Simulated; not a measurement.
# In3Sb: one candidate structure, part 3 of 3

Where does In3Sb go from the start given, anti-DyCl3 type (Cmcm, No. 63)?

DFT PBE, scalar-relativistic, plane waves, PAW. Earlier steps stand in the parts before.

### 4 Full relaxation

The input, input.yaml:

```yaml
crystal:
  lattice:
    - [2.2377497499, -6.5982338918, 0.0]
    - [2.2377497499, 6.5982338918, 0.0]
    - [0.0, 0.0, 8.0074245199]
  atoms:
    - { symbol: In, position: [0.4486993995, 0.5513006005, 0.25] }
    - { symbol: In, position: [0.5513006005, 0.4486993995, 0.75] }
    - { symbol: In, position: [0.8725660364, 0.1274339636, 0.4933756811] }
    - { symbol: In, position: [0.1274339636, 0.8725660364, 0.9933756811] }
    - { symbol: In, position: [0.1274339636, 0.8725660364, 0.5066243189] }
    - { symbol: In, position: [0.8725660364, 0.1274339636, 0.0066243189] }
    - { symbol: Sb, position: [0.6788141485, 0.3211858515, 0.25] }
    - { symbol: Sb, position: [0.3211858515, 0.6788141485, 0.75] }
basis:
  ecutwfc: 420
kpoints:
  mp_grid: { grid: [8, 8, 6] }
hamiltonian:
  xc: pbe
scf:
  occupations: { method: gaussian, width: 0.1 }
output:
  forces: true
  stress: true
  eigenvalues: true
relax:
  adjacent_minimum: "off"
  f_tol: 0.01
  max_steps: 80
  cell: { stress_tol: 0.05 }
```

Log:

```text
Warning: RAYON_NUM_THREADS=1 ignored (pool sized by the plan → 1); use --threads N
Engine: dft, aarch64-unknown-linux-gnu
Pseudopotentials: kind: paw
Pseudopotential: In, paw, valence charge 13, recommended cutoff 420 eV (normal), In.paw
Pseudopotential: Sb, paw, valence charge 15, recommended cutoff 420 eV (normal), Sb.paw
Functional definition: PBE
  parameter kappa = 0.804
  parameter beta = 0.06672455060314922
  exchange = pbe_x(kappa = kappa, mu = beta*pi^2/3)
  correlation = pbe_c(beta = beta)
Crystal: 8 atoms, lattice volume = 236.462 Å³
Basis set: ecut = 420 eV, 4643 PW (Γ), exchange–correlation on 96×96×108 points (8 copies of the dense FFT grid, shifted against one another)
Bands: 65, of which v1, the nominal top of the filled ones, is band 54 counted from 1 (53 counted from 0)
Symmetry: 8 space group operations
Space group: Cmcm (ITA 63), of the structure as read, at distance tolerance 6.2e-5 Å
k-points: 84 of 384
Non-local potential: In, projectors of the file, l = 0: 2, l = 1: 2, l = 2: 2, l = 3: 2
Non-local potential: Sb, projectors of the file, l = 0: 2, l = 1: 2, l = 2: 2, l = 3: 2
PAW form: soft (Blöchl's): semilocal exchange-correlation on the pseudo side does not see the compensation charge
PAW one-centre angular grid: In, 590 points (default); XC on 64 Gauss nodes
PAW one-centre angular grid: Sb, 590 points (default); XC on 64 Gauss nodes
Initial density: superposition of atomic densities (neutral atoms: chi_scale 0, normalization atom), corrected by the library's trained network
Initial wavefunctions: pseudopotential atomic-orbital guess
Functional: x = pbe(κ = 0.804, μ = 0.2195149727645171), c = pbe(β = 0.06672455060314922)
SCF iter   1: F=—  HF=-46556.009372 eV  |F-HF|=—  |Δ(HF+E_count)|=         —  Δρ=1.41e-3  dr2=1.11e-2  ethr=1.77e-3  ⟨swp⟩=7.0  Hψ=20755  notcnv=0  defer=14
preconditioner: auto → Kerker (q_TF=auto, 2.394 Å⁻¹)  [metal: Δε(μ)=0.019 eV  Ē_g=13.788 eV  σ=0.100 eV  W_gap=0.10  n_scr=54 (ndim 8)  ℏωp=22.7 eV  f_vac=0.000  D(μ)=4.12/eV (n_scr^D=22)]
SCF iter   2: F=—  HF=-46556.000440 eV  |F-HF|=—  |Δ(HF+E_count)|=   8.93e-3  Δρ=7.90e-4  dr2=4.68e-3  ethr=1.03e-5  ⟨swp⟩=2.0  Hψ=9967  notcnv=0  defer=18
SCF iter   3: F=—  HF=-46555.999991 eV  |F-HF|=—  |Δ(HF+E_count)|=   4.48e-4  Δρ=4.45e-4  dr2=9.29e-4  ethr=4.33e-6  ⟨swp⟩=2.8  Hψ=8637  notcnv=0  defer=18
SCF iter   4: F=—  HF=-46555.999832 eV  |F-HF|=—  |Δ(HF+E_count)|=   1.59e-4  Δρ=2.48e-4  dr2=1.53e-4  ethr=8.60e-7  ⟨swp⟩=2.0  Hψ=5902  notcnv=0  defer=18
SCF iter   5: F=—  HF=-46555.999777 eV  |F-HF|=—  |Δ(HF+E_count)|=   5.50e-5  Δρ=4.28e-5  dr2=5.88e-6  ethr=1.42e-7  ⟨swp⟩=2.0  Hψ=8838  notcnv=0  defer=18
SCF iter   6: F=—  HF=-46555.999811 eV  |F-HF|=—  |Δ(HF+E_count)|=   3.43e-5  Δρ=2.30e-5  dr2=1.09e-6  ethr=5.45e-9  ⟨swp⟩=3.0  Hψ=9985  notcnv=0  defer=18
SCF iter   7: F=—  HF=-46555.999811 eV  |F-HF|=—  |Δ(HF+E_count)|=   9.17e-8  Δρ=7.51e-6  dr2=1.75e-7  ethr=1.01e-9  ⟨swp⟩=2.0  Hψ=8831  notcnv=0  defer=18
SCF iter   8: F=-46555.999811 eV  HF=-46555.999811 eV  |F-HF|=4.18e-9  |Δ(HF+E_count)|=   6.26e-9  Δρ=1.73e-6  dr2=1.32e-8  ethr=9.26e-11  ⟨swp⟩=9.5  Hψ=22683  notcnv=0
SCF 1 converged in 8 iterations: F = -46555.999811 eV  dr2 = 1.32e-8
relax step   1: F+E_penalty+E_count = -46555.99981134 eV  Δ(F+E_penalty+E_count) = +0.000e0 eV  max|allowed force component| = 1.234e-1 eV/Å  Δτ_max = 0.0000 Å  P = +0.322 GPa  Ω = 236.462 Å³  (8 SCF iters, dr2 threshold 1.00e-7 eV, accepted)
Crystal: 8 atoms, lattice volume = 238.214 Å³
Basis set: ecut = 420 eV, 4675 PW (Γ), exchange–correlation on 96×96×108 points (8 copies of the dense FFT grid, shifted against one another)
Initial density: handed on by an earlier stage of this run
Initial wavefunctions: those handed on with the density
iter 1 solved again at ethr=5.06e-6 eV; its pass at ethr=3.10e-3 eV (dr2=5.47e-3 eV) is discarded
SCF iter   1: F=—  HF=-46556.019132 eV  |F-HF|=—  |Δ(HF+E_count)|=         —  Δρ=1.44e-3  dr2=5.56e-3  ethr=5.06e-6  ⟨swp⟩=2.0  Hψ=29578  notcnv=0
preconditioner: auto → Kerker (q_TF=auto, 2.391 Å⁻¹)  [metal: Δε(μ)=0.010 eV  Ē_g=13.760 eV  σ=0.100 eV  W_gap=0.06  n_scr=54 (ndim 8)  ℏωp=22.6 eV  f_vac=0.000  D(μ)=3.83/eV (n_scr^D=22)]
SCF iter   2: F=—  HF=-46556.018242 eV  |F-HF|=—  |Δ(HF+E_count)|=   8.90e-4  Δρ=8.34e-4  dr2=2.05e-3  ethr=5.06e-6  ⟨swp⟩=1.0  Hψ=5460  notcnv=0
SCF iter   3: F=—  HF=-46556.017938 eV  |F-HF|=—  |Δ(HF+E_count)|=   3.04e-4  Δρ=1.51e-4  dr2=9.95e-5  ethr=1.90e-6  ⟨swp⟩=2.0  Hψ=9822  notcnv=0
SCF iter   4: F=—  HF=-46556.017952 eV  |F-HF|=—  |Δ(HF+E_count)|=   1.41e-5  Δρ=4.10e-5  dr2=1.07e-5  ethr=9.21e-8  ⟨swp⟩=2.0  Hψ=5999  notcnv=0
SCF iter   5: F=—  HF=-46556.017951 eV  |F-HF|=—  |Δ(HF+E_count)|=   5.20e-7  Δρ=1.42e-5  dr2=1.13e-6  ethr=9.89e-9  ⟨swp⟩=2.0  Hψ=6458  notcnv=0
SCF iter   6: F=-46556.017951 eV  HF=-46556.017952 eV  |F-HF|=7.24e-8  |Δ(HF+E_count)|=   1.21e-7  Δρ=4.75e-6  dr2=1.51e-7  ethr=7.41e-10  ⟨swp⟩=6.7  Hψ=22512  notcnv=0
SCF 2 converged in 6 iterations: F = -46556.017951 eV  dr2 = 1.51e-7
relax step   2: F+E_penalty+E_count = -46556.01795147 eV  Δ(F+E_penalty+E_count) = -1.814e-2 eV  max|allowed force component| = 4.614e-2 eV/Å  Δτ_max = 0.0532 Å  P = +0.066 GPa  Ω = 238.214 Å³  energy of the carried Pulay correction = -4.039e-4 eV  (6 SCF iters, dr2 threshold 8.00e-7 eV, accepted)
Crystal: 8 atoms, lattice volume = 239.039 Å³
Basis set: ecut = 420 eV, 4695 PW (Γ), exchange–correlation on 96×96×108 points (8 copies of the dense FFT grid, shifted against one another)
iter 1 solved again at ethr=1.37e-5 eV; its pass at ethr=3.10e-3 eV (dr2=1.48e-2 eV) is discarded
SCF iter   1: F=—  HF=-46556.030548 eV  |F-HF|=—  |Δ(HF+E_count)|=         —  Δρ=2.24e-3  dr2=1.50e-2  ethr=1.37e-5  ⟨swp⟩=2.0  Hψ=29909  notcnv=0
preconditioner: auto → Kerker (q_TF=auto, 2.390 Å⁻¹)  [metal: Δε(μ)=0.013 eV  Ē_g=13.744 eV  σ=0.100 eV  W_gap=0.07  n_scr=54 (ndim 8)  ℏωp=22.5 eV  f_vac=0.000  D(μ)=3.50/eV (n_scr^D=14)]
SCF iter   2: F=—  HF=-46556.028061 eV  |F-HF|=—  |Δ(HF+E_count)|=   2.49e-3  Δρ=1.28e-3  dr2=5.70e-3  ethr=1.37e-5  ⟨swp⟩=1.0  Hψ=5460  notcnv=0
SCF iter   3: F=—  HF=-46556.027325 eV  |F-HF|=—  |Δ(HF+E_count)|=   7.36e-4  Δρ=3.04e-4  dr2=2.95e-4  ethr=5.28e-6  ⟨swp⟩=2.0  Hψ=9997  notcnv=0
SCF iter   4: F=—  HF=-46556.027295 eV  |F-HF|=—  |Δ(HF+E_count)|=   2.95e-5  Δρ=1.18e-4  dr2=9.42e-5  ethr=2.73e-7  ⟨swp⟩=2.0  Hψ=9741  notcnv=0
SCF iter   5: F=—  HF=-46556.027306 eV  |F-HF|=—  |Δ(HF+E_count)|=   1.03e-5  Δρ=3.74e-5  dr2=9.80e-6  ethr=8.73e-8  ⟨swp⟩=2.0  Hψ=9999  notcnv=0
SCF iter   6: F=—  HF=-46556.027306 eV  |F-HF|=—  |Δ(HF+E_count)|=   3.29e-8  Δρ=1.61e-5  dr2=1.43e-6  ethr=9.08e-9  ⟨swp⟩=2.0  Hψ=9996  notcnv=0
SCF iter   7: F=—  HF=-46556.027306 eV  |F-HF|=—  |Δ(HF+E_count)|=   1.20e-7  Δρ=5.22e-6  dr2=1.94e-7  ethr=1.32e-9  ⟨swp⟩=2.0  Hψ=9994  notcnv=0
SCF iter   8: F=-46556.027306 eV  HF=-46556.027306 eV  |F-HF|=6.10e-9  |Δ(HF+E_count)|=   1.57e-8  Δρ=2.09e-6  dr2=1.56e-8  ethr=1.23e-10  ⟨swp⟩=6.8  Hψ=19932  notcnv=0
SCF 3 converged in 8 iterations: F = -46556.027306 eV  dr2 = 1.56e-8
relax step   3: F+E_penalty+E_count = -46556.02730567 eV  Δ(F+E_penalty+E_count) = -9.354e-3 eV  max|allowed force component| = 1.046e-2 eV/Å  Δτ_max = 0.0822 Å  P = -0.039 GPa  Ω = 239.039 Å³  energy of the carried Pulay correction = -5.923e-4 eV  (8 SCF iters, dr2 threshold 1.33e-7 eV, accepted)
Crystal: 8 atoms, lattice volume = 238.668 Å³
iter 1 solved again at ethr=5.65e-7 eV; its pass at ethr=3.10e-3 eV (dr2=6.10e-4 eV) is discarded
SCF iter   1: F=—  HF=-46556.027884 eV  |F-HF|=—  |Δ(HF+E_count)|=         —  Δρ=4.22e-4  dr2=6.68e-4  ethr=5.65e-7  ⟨swp⟩=3.0  Hψ=25221  notcnv=0
preconditioner: auto → Kerker (q_TF=auto, 2.391 Å⁻¹)  [metal: Δε(μ)=0.017 eV  Ē_g=13.743 eV  σ=0.100 eV  W_gap=0.10  n_scr=54 (ndim 8)  ℏωp=22.5 eV  f_vac=0.000  D(μ)=3.49/eV (n_scr^D=14)]
SCF iter   2: F=—  HF=-46556.027788 eV  |F-HF|=—  |Δ(HF+E_count)|=   9.64e-5  Δρ=2.30e-4  dr2=2.29e-4  ethr=5.65e-7  ⟨swp⟩=1.2  Hψ=6377  notcnv=0
SCF iter   3: F=—  HF=-46556.027744 eV  |F-HF|=—  |Δ(HF+E_count)|=   4.36e-5  Δρ=5.63e-5  dr2=2.54e-5  ethr=2.12e-7  ⟨swp⟩=2.2  Hψ=6698  notcnv=0
SCF iter   4: F=—  HF=-46556.027745 eV  |F-HF|=—  |Δ(HF+E_count)|=   9.70e-7  Δρ=2.16e-5  dr2=3.04e-6  ethr=2.35e-8  ⟨swp⟩=2.3  Hψ=7730  notcnv=0
SCF iter   5: F=—  HF=-46556.027774 eV  |F-HF|=—  |Δ(HF+E_count)|=   2.85e-5  Δρ=7.38e-6  dr2=3.66e-7  ethr=2.81e-9  ⟨swp⟩=2.2  Hψ=8755  notcnv=0
SCF iter   6: F=—  HF=-46556.027774 eV  |F-HF|=—  |Δ(HF+E_count)|=   2.81e-8  Δρ=2.21e-6  dr2=2.78e-8  ethr=3.39e-10  ⟨swp⟩=2.0  Hψ=6494  notcnv=0
SCF iter   7: F=-46556.027774 eV  HF=-46556.027774 eV  |F-HF|=4.22e-10  |Δ(HF+E_count)|=   9.27e-9  Δρ=7.45e-7  dr2=2.13e-9  ethr=1.20e-11  ⟨swp⟩=5.5  Hψ=19715  notcnv=0
SCF 4 converged in 7 iterations: F = -46556.027774 eV  dr2 = 2.13e-9
relax step   4: F+E_penalty+E_count = -46556.02777369 eV  Δ(F+E_penalty+E_count) = -4.680e-4 eV  max|allowed force component| = 4.315e-3 eV/Å  Δτ_max = 0.0139 Å  P = -0.008 GPa  Ω = 238.668 Å³  energy of the carried Pulay correction = -5.077e-4 eV  (7 SCF iters, dr2 threshold 1.30e-8 eV, accepted)
Initial wavefunctions: pseudopotential atomic-orbital guess (no wavefunctions were taken with the density)
iter 1 solved again at ethr=5.14e-7 eV; its pass at ethr=3.10e-3 eV (dr2=5.55e-4 eV) is discarded
SCF iter   1: F=—  HF=-46556.028253 eV  |F-HF|=—  |Δ(HF+E_count)|=         —  Δρ=2.28e-5  dr2=2.19e-7  ethr=5.14e-7  ⟨swp⟩=3.0  Hψ=35273  notcnv=0
eigensolver tolerance schedule: the retry pair's looser diagonalisation over-reported the residual by 2537.17 of it (diagonalisation noise at 0.73 of the residual, at the tolerance the schedule requests for it); recorded, not acted on — ethr = c·dr2/N_el stays at c = 1.0e-1
preconditioner: auto → Kerker (q_TF=auto, 2.391 Å⁻¹)  [metal: Δε(μ)=0.019 eV  Ē_g=13.742 eV  σ=0.100 eV  W_gap=0.11  n_scr=54 (ndim 8)  ℏωp=22.5 eV  f_vac=0.000  D(μ)=3.48/eV (n_scr^D=14)]
SCF iter   2: F=—  HF=-46556.028286 eV  |F-HF|=—  |Δ(HF+E_count)|=   3.38e-5  Δρ=1.08e-5  dr2=4.54e-8  ethr=2.03e-10  ⟨swp⟩=2.5  Hψ=10233  notcnv=0
SCF iter   3: F=—  HF=-46556.028287 eV  |F-HF|=—  |Δ(HF+E_count)|=   2.77e-7  Δρ=3.26e-6  dr2=5.49e-9  ethr=4.21e-11  ⟨swp⟩=2.8  Hψ=9139  notcnv=0
SCF iter   4: F=—  HF=-46556.028287 eV  |F-HF|=—  |Δ(HF+E_count)|=   2.02e-8  Δρ=2.30e-7  dr2=2.14e-10  ethr=5.08e-12  ⟨swp⟩=2.3  Hψ=8848  notcnv=0
SCF iter   5: F=-46556.028287 eV  HF=-46556.028287 eV  |F-HF|=0.00e0  |Δ(HF+E_count)|=  1.02e-10  Δρ=9.62e-8  dr2=4.77e-11  ethr=1.00e-12  ⟨swp⟩=6.2  Hψ=21519  notcnv=0
SCF 5 converged in 5 iterations: F = -46556.028287 eV  dr2 = 4.77e-11
relax step   5: F+E_penalty+E_count = -46556.02828669 eV  Δ(F+E_penalty+E_count) = -5.130e-4 eV  max|allowed force component| = 4.319e-3 eV/Å  Δτ_max = 0.0000 Å  P = -0.009 GPa  Ω = 238.668 Å³  stress off target by 1.05e-2 GPa  SCF on the basis re-selected at this cell (its energy is not comparable with the rows above)  (5 SCF iters)
basis re-selected at this cell: Δ(F+E_penalty+E_count) = -5.130e-4 eV, ΔP = -0.001 GPa vs the last step (what re-selecting the basis moved, of the pressure what is left beyond the Pulay correction that the steps carried, after the strain that the cell walked since its last selection, with what the two solves' SCF thresholds leave and, on support functions, any second-order correction that the steps lacked; it is no measure of the basis error at this ecutwfc). This SCF's stress stands 1.05e-2 GPa from its target on what of the cell is left free (relax.cell.stress_tol is 5.00e-2 GPa) and its largest allowed force component is 4.32e-3 eV/Å (relax.f_tol is 1.00e-2 eV/Å): within both
SCF converged after 5 iterations
Free energy (F): -46556.028287 eV
Harris-Foulkes:  -46556.028287 eV  (|F-HF|=0.00e0)
Internal energy: -46556.010878 eV  (E = F + TS)
E sigma→0 (E₀):  -46556.019582 eV
Entropy (-TS):   -0.017409 eV (-2.176 meV/atom)
Fermi energy:    8.847834 eV
--- Per-component energies (eV) ---
  E_band       = -606.158430
  E_kinetic    = 1857.754277
  E_local      = -10285.961922  (includes V_loc(G=0)·N_el)
  E_nonlocal   = 2921.131450
  E_hartree    = 4236.326243
  E_xc         = -1570.634819
  E_vxc        = -789.243991  (∫ρ·V_xc dr)
  E_paw        = -34063.364687  (= ΣΔE_a)
  E_vpaw       = -2782.490571  (= ΣTr[D̂ρ^β])
  E_aug_tail   = 0.000152  (compensation charges beyond the density's cutoff)
  E_ewald      = -9651.261572
  E_smearing   = -0.017409  (= −TS)
  E_closure    = 0.000000  (closes the sum)
  Σ components = -46556.028287   (vs F -46556.028287, Δ=0.00e0)
--- Forces (eV/Å), atoms counted from 1 ---
  atom   1  In    -0.00000000    -0.00119744    -0.00000000
  atom   2  In     0.00000000     0.00119744     0.00000000
  atom   3  In    -0.00000000    -0.00081556     0.00247889
  atom   4  In     0.00000000     0.00081556     0.00247889
  atom   5  In     0.00000000     0.00081556    -0.00247889
  atom   6  In    -0.00000000    -0.00081556    -0.00247889
  atom   7  Sb     0.00000000     0.00431851    -0.00000000
  atom   8  Sb    -0.00000000    -0.00431851     0.00000000
  max |Σ_I F_I| component: 1.39e-17 eV/Å
--- Stress (GPa, compression-positive) ---
       -0.008027      -0.000000       0.000000
       -0.000000      -0.010450       0.000000
        0.000000       0.000000      -0.008860
  P = ⅓ Tr σ = -0.0091 GPa (-0.091 kbar)
--- Band table (eV; the first three rows and the last of 84) ---
  k-point 0: bands = ["-19.9290", "-19.9289", "-19.9287", "-19.9286", "-19.9283", "-19.9276", "-19.9207", "-19.9206", "-19.9155", "-19.9154", "-5.8664", "-5.8508", "-5.8148", "-5.8126", "-5.7928", "-5.7609", "-5.7563", "-5.7504", "-5.7446", "-5.7353", "-5.7102", "-5.6654", "-5.6368", "-5.6353", "-5.6257", "-5.6247", "-5.6234", "-5.6175", "-5.5995", "-5.5898", "-5.5876", "-5.5763", "-5.5713", "-5.5699", "-5.5522", "-5.5368", "-5.5166", "-5.5084", "-5.4539", "-5.4533", "-1.5713", "-0.4692", "2.2148", "2.5383", "3.0052", "4.8784", "5.0884", "5.1163", "6.5324", "7.4900", "7.6272", "7.9339", "8.0181", "9.1570", "10.0566", "10.5777", "11.2033", "11.3301", "11.4305", "11.5701", "11.6007", "11.9410", "12.2384", "12.6212", "12.7597"]
  k-point 1: bands = ["-19.9290", "-19.9290", "-19.9287", "-19.9286", "-19.9283", "-19.9277", "-19.9207", "-19.9206", "-19.9155", "-19.9154", "-5.8672", "-5.8541", "-5.8092", "-5.8086", "-5.7894", "-5.7630", "-5.7603", "-5.7575", "-5.7341", "-5.7339", "-5.7122", "-5.6622", "-5.6463", "-5.6344", "-5.6326", "-5.6237", "-5.6231", "-5.6179", "-5.6058", "-5.5872", "-5.5856", "-5.5758", "-5.5733", "-5.5609", "-5.5458", "-5.5344", "-5.5197", "-5.5101", "-5.4560", "-5.4556", "-1.5191", "-0.5816", "2.2492", "2.5494", "3.2386", "4.5204", "4.6787", "5.7978", "6.8429", "6.8588", "7.5400", "7.9479", "8.6364", "9.0069", "9.8375", "10.3021", "10.6033", "11.3719", "11.4966", "11.5033", "11.7172", "12.2998", "12.3464", "12.7701", "13.2975"]
  k-point 2: bands = ["-19.9291", "-19.9291", "-19.9286", "-19.9285", "-19.9282", "-19.9278", "-19.9206", "-19.9206", "-19.9155", "-19.9154", "-5.8678", "-5.8606", "-5.7979", "-5.7955", "-5.7814", "-5.7715", "-5.7675", "-5.7643", "-5.7324", "-5.7298", "-5.7062", "-5.6659", "-5.6537", "-5.6380", "-5.6340", "-5.6298", "-5.6218", "-5.6189", "-5.6105", "-5.5912", "-5.5839", "-5.5836", "-5.5594", "-5.5415", "-5.5362", "-5.5329", "-5.5271", "-5.5151", "-5.4606", "-5.4606", "-1.3668", "-0.8426", "2.3510", "2.5501", "3.8361", "4.1623", "4.3521", "5.6473", "6.8307", "7.5017", "7.6756", "7.9443", "8.5275", "8.9296", "9.5945", "9.8656", "10.0156", "10.6991", "11.3379", "11.9338", "12.3909", "12.5003", "12.7874", "13.2744", "13.2946"]
  k-point 83: bands = ["-19.9291", "-19.9291", "-19.9285", "-19.9285", "-19.9280", "-19.9280", "-19.9206", "-19.9206", "-19.9155", "-19.9155", "-5.8711", "-5.8711", "-5.7800", "-5.7800", "-5.7760", "-5.7760", "-5.7681", "-5.7681", "-5.7346", "-5.7346", "-5.6732", "-5.6732", "-5.6654", "-5.6654", "-5.6368", "-5.6368", "-5.6172", "-5.6172", "-5.5951", "-5.5951", "-5.5881", "-5.5881", "-5.5427", "-5.5427", "-5.5321", "-5.5321", "-5.5203", "-5.5203", "-5.4674", "-5.4674", "-0.9412", "-0.9412", "1.4265", "1.4265", "4.6461", "4.6461", "5.7891", "5.7891", "7.5661", "7.5661", "7.6018", "7.6018", "8.5510", "8.5510", "10.1296", "10.1296", "10.4647", "10.4647", "10.9066", "10.9066", "12.0744", "12.0744", "13.1879", "13.1879", "13.4223"]
--- Relaxed structure (4 steps of the walk, 4 accepted, 1 SCFs on fresh bases) ---
  F+E_penalty+E_count = -46556.02828669 eV   max|allowed force component| = 4.319e-3 eV/Å   (the final SCF, on the basis selected at the relaxed cell)
  cell:  # Å, volume = 238.6681 Å³
    - [2.22492890573674, -6.681084476334714, -5.535217959456536e-18]
    - [2.22492890573674, 6.681084476334714, 5.535217959456535e-18]
    - [-3.429114708929905e-33, 6.717379337920354e-18, 8.02788901133254]
  atoms:
    - { symbol: In, position: [0.4581667269850097, 0.5418332730149903, 0.25] }
    - { symbol: In, position: [0.5418332730149903, 0.4581667269850097, 0.7500000000000001] }
    - { symbol: In, position: [0.873633631350885, 0.126366368649115, 0.4992290960194894] }
    - { symbol: In, position: [0.126366368649115, 0.873633631350885, 0.9992290960194894] }
    - { symbol: In, position: [0.126366368649115, 0.873633631350885, 0.5007709039805108] }
    - { symbol: In, position: [0.873633631350885, 0.126366368649115, 0.0007709039805107702] }
    - { symbol: Sb, position: [0.6896607061127533, 0.3103392938872467, 0.25] }
    - { symbol: Sb, position: [0.3103392938872467, 0.6896607061127533, 0.7500000000000001] }
```

Run time: 5.5 min. Hardware: 1 thread of an Arm CPU, shared host; peak memory 1.1 GiB.

The steps of the relaxation:

| step | energy from step 1 (eV/cell) | largest force component (eV/Å) | pressure (GPa) | volume (Å³) |
| --- | --- | --- | --- | --- |
| 1 | 0.0000 | 0.1234 | 0.32 | 236.46 |
| 2 | -0.0181 | 0.0461 | 0.07 | 238.21 |
| 3 | -0.0275 | 0.0105 | -0.04 | 239.04 |
| 4 | -0.0280 | 0.0043 | -0.01 | 238.67 |
| 5 | -0.0285 | 0.0043 | -0.01 | 238.67 |

Step 1 is the start. Step 5 repeats the geometry before it on a plane-wave basis chosen anew for that cell, so its energy need not be comparable with the rows above.

Lengths and angles in the start's conventional setting:

|  | before | after | change |
| --- | --- | --- | --- |
| a (Å) | 4.475 | 4.450 | -0.6 % |
| b (Å) | 13.196 | 13.362 | +1.3 % |
| c (Å) | 8.007 | 8.028 | +0.3 % |
| volume (Å³/atom) | 29.56 | 29.83 | +0.9 % |
| shortest distance (Å) | 3.037 | 3.093 | +1.9 % |
| space group (0.01 Å) | Cmcm | Cmcm | same |

Forces and stress were held to the start's 8 operations: a distortion of lower symmetry was not tested.

### 5 Results

The summary covers parts 1 to 3. Changes of volume or cell count from the first structure of part 1.

Formation energies count from the elements, computed with the same settings in runs not shown here.

```
                          quantity                                                                       value
               cell (conventional)  a = 4.450 Å, b = 13.362 Å, c = 8.028 Å, α = 90.00°, β = 90.00°, γ = 90.00°
                       space group                                                               Cmcm (No. 63)
                            volume                                                               29.83 Å³/atom
                   gap on the mesh                                                                none (metal)
formation energy from the elements                                                              +0.003 eV/atom
```

What this shows: The space group stayed Cmcm, and from the first guess the volume went from 30.16 to 29.83 Å³/atom. Its formation energy is near zero. Spin-orbit coupling is left out for Sb.
